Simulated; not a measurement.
# Ca4As2O: a trial structure relaxed, part 3 of 3

Where does Ca4As2O go from the start given, K2PdBr4 type (P4/mmm, No. 123)?

DFT PBE, scalar-relativistic, plane waves, PAW. The steps go on from the part before.

## (4) A further run, with the input changed

Input file input.yaml:

```yaml
crystal:
  lattice:
    - [6.8746608638, 0.0, 0.0]
    - [0.0, 6.8746608638, 0.0]
    - [0.0, 0.0, 3.8621337184]
  atoms:
    - { symbol: Ca, position: [0.227929894, 0.227929894, 0.0] }
    - { symbol: Ca, position: [0.772070106, 0.227929894, 0.0] }
    - { symbol: Ca, position: [0.772070106, 0.772070106, 0.0] }
    - { symbol: Ca, position: [0.227929894, 0.772070106, 0.0] }
    - { symbol: As, position: [0.5, 0.0, 0.5] }
    - { symbol: As, position: [0.0, 0.5, 0.5] }
    - { symbol: O, position: [0.0, 0.0, 0.0] }
basis:
  ecutwfc: 420
kpoints:
  mp_grid: { grid: [6, 6, 10] }
hamiltonian:
  xc: pbe
  hubbard: { sites: [{ species: Ca, l: p, u_eff: 40.0 }] }
scf:
  occupations: { method: gaussian, width: 0.1 }
  max_iter: 75
output:
  forces: true
  eigenvalues: true
  stress: true
```

Command:

```sh
$ dft run input.yaml --threads 1 --pin off --max-ram 2560MiB --backend cpu --events-out ev --progress --plain --runs-dir out
```

The log of the run (excerpt; [...] marks lines left out):

```text
Warning: RAYON_NUM_THREADS=1 ignored (pool sized by the plan → 1); use --threads N
Ca: projections on atomic orbitals take those of the free atom [Ne] 3s2 3p6 4s2, of charge +0.00 (hamiltonian.pseudopotentials.projection_atoms); the dataset's partial waves leave at most 2.9e-7 of an orbital's norm unspanned inside its sphere
[...]
  atom   4  Ca    -0.20156466     0.20156466     0.00000000
  atom   5  As     0.00000000    -0.00000000     0.00000000
  atom   6  As     0.00000000    -0.00000000     0.00000000
  atom   7  O      0.00000000     0.00000000     0.00000000
[...]
--- Stress (GPa, compression-positive) ---
       14.805707       0.000000       0.000000
        0.000000      14.805707       0.000000
        0.000000       0.000000      13.285639
  P = ⅓ Tr σ = 14.2990 GPa (142.990 kbar)
--- Band table (eV; the first three rows and the last of 60) ---
[...]
Occupation matrices written to <dir>
```

It took 2.2 min on 1 thread of Arm Neoverse N1, shared host; peak memory 0.94 GiB.

## (5) A look at that input

The run converged and reported no error, with warnings (filled band counts differ across k points). Convergence says nothing about whether the input makes sense.

The suspect setting: hamiltonian.hubbard.sites is [{species: Ca, l: p, u_eff: 40.0}]. A U of this value distorts the shell's occupations and the levels near the Fermi energy.

To undo it: delete hamiltonian.hubbard.sites.

```
    run     ending                                        energy change  pressure (GPa)  gap (eV)  force (eV/Å)  cycles     time
 step 3  converged                                                    0             0.0      0.00          0.00       -   11 min
altered  converged  +4.70 eV/atom (U changed: no physical gain or loss)            14.3      0.00          0.29      14  2.2 min
```

Changing the Hubbard U moves the energy by +4.70 eV/atom, and the pressure goes from 0.0 to 14.3 GPa and the largest force goes from 0.00 to 0.29 eV/Å. The U term adds an energy of its own, so the shift says nothing about which run is better.

## (6) Relaxation repeated from the new cell

Input file input.yaml:

```yaml
crystal:
  lattice:
    - [6.8746608638, 0.0, 0.0]
    - [0.0, 6.8746608638, 0.0]
    - [0.0, 0.0, 3.8621337184]
  atoms:
    - { symbol: Ca, position: [0.227929894, 0.227929894, 0.0] }
    - { symbol: Ca, position: [0.772070106, 0.227929894, 0.0] }
    - { symbol: Ca, position: [0.772070106, 0.772070106, 0.0] }
    - { symbol: Ca, position: [0.227929894, 0.772070106, 0.0] }
    - { symbol: As, position: [0.5, 0.0, 0.5] }
    - { symbol: As, position: [0.0, 0.5, 0.5] }
    - { symbol: O, position: [0.0, 0.0, 0.0] }
basis:
  ecutwfc: 420
kpoints:
  mp_grid: { grid: [6, 6, 10] }
hamiltonian:
  xc: pbe
scf:
  occupations: { method: gaussian, width: 0.1 }
output:
  forces: true
  stress: true
  eigenvalues: true
relax:
  adjacent_minimum: "off"
  f_tol: 0.01
  max_steps: 80
  cell: { stress_tol: 0.05 }
```

Command:

```sh
$ dft run input.yaml --threads 1 --pin off --max-ram 2560MiB --backend cpu --events-out ev --progress --plain --runs-dir out
```

The log of the run (excerpt; [...] marks lines left out):

```text
Warning: RAYON_NUM_THREADS=1 ignored (pool sized by the plan → 1); use --threads N
[...]
Pseudopotentials: kind: paw
Pseudopotential: Ca, paw, valence charge 10, recommended cutoff 420 eV (normal), Ca.paw
Pseudopotential: As, paw, valence charge 15, recommended cutoff 420 eV (normal), As.paw
Pseudopotential: O, paw, valence charge 6, recommended cutoff 420 eV (normal), O.paw
Functional definition: PBE
[...]
Crystal: 7 atoms, lattice volume = 182.528 Å³
[...]
    - [6.8746608638, 0.0, 0.0]
    - [0.0, 6.8746608638, 0.0]
    - [0.0, 0.0, 3.8621337184]
  atoms:
    - { symbol: Ca, position: [0.22792989399999997, 0.22792989399999997, 0.0] }
    - { symbol: Ca, position: [0.772070106, 0.22792989399999997, 0.0] }
    - { symbol: Ca, position: [0.772070106, 0.772070106, 0.0] }
    - { symbol: Ca, position: [0.22792989399999997, 0.772070106, 0.0] }
    - { symbol: As, position: [0.5, 0.0, 0.49999999999999994] }
    - { symbol: As, position: [0.0, 0.5, 0.49999999999999994] }
    - { symbol: O, position: [0.0, 0.0, 0.0] }
```

Run time: 2.4 min. Hardware: 1 thread of Arm Neoverse N1, shared host; peak memory 0.64 GiB.

Step by step:

| step | E - E(step 1) (eV/cell) | largest force component (eV/Å) | pressure (GPa) | volume (Å³) |
| --- | --- | --- | --- | --- |
| 1 | 0.0000 | 0.0001 | 0.01 | 182.53 |
| 2 | 0.0000 | 0.0001 | 0.01 | 182.53 |

Step 1 is the start. Step 2 repeats the geometry before it on a plane-wave basis chosen anew for that cell, so its energy need not be comparable with the rows above.

|  | before | after | change |
| --- | --- | --- | --- |
| a (Å) | 6.875 | 6.875 | 0.0 % |
| b (Å) | 6.875 | 6.875 | 0.0 % |
| c (Å) | 3.862 | 3.862 | 0.0 % |
| volume (Å³/atom) | 26.08 | 26.08 | 0.0 % |
| shortest distance (Å) | 2.216 | 2.216 | 0.0 % |
| space group (0.01 Å) | P4/mmm | P4/mmm | same |

Forces and stress were held to the start's 16 operations: a distortion of lower symmetry was not tested.

## (7) Results

What follows sums up all 3 parts. Changes of volume or cell count from the first structure of part 1.

Formation energies count from the elements, computed with the same settings in runs not shown here.

| quantity | value |
| --- | --- |
| cell | a = 6.875 Å, b = 6.875 Å, c = 3.862 Å, α = 90.00°, β = 90.00°, γ = 90.00° |
| space group | P4/mmm (No. 123) |
| volume | 26.08 Å³/atom |
| gap on the mesh | none (metal) |
| formation energy from the elements | -1.502 eV/atom |

The space group stayed P4/mmm, and from the first guess the volume went from 24.39 to 26.08 Å³/atom. With -1.50 eV/atom it lies under the elements, which doesn't yet make it stable against other compounds of them.
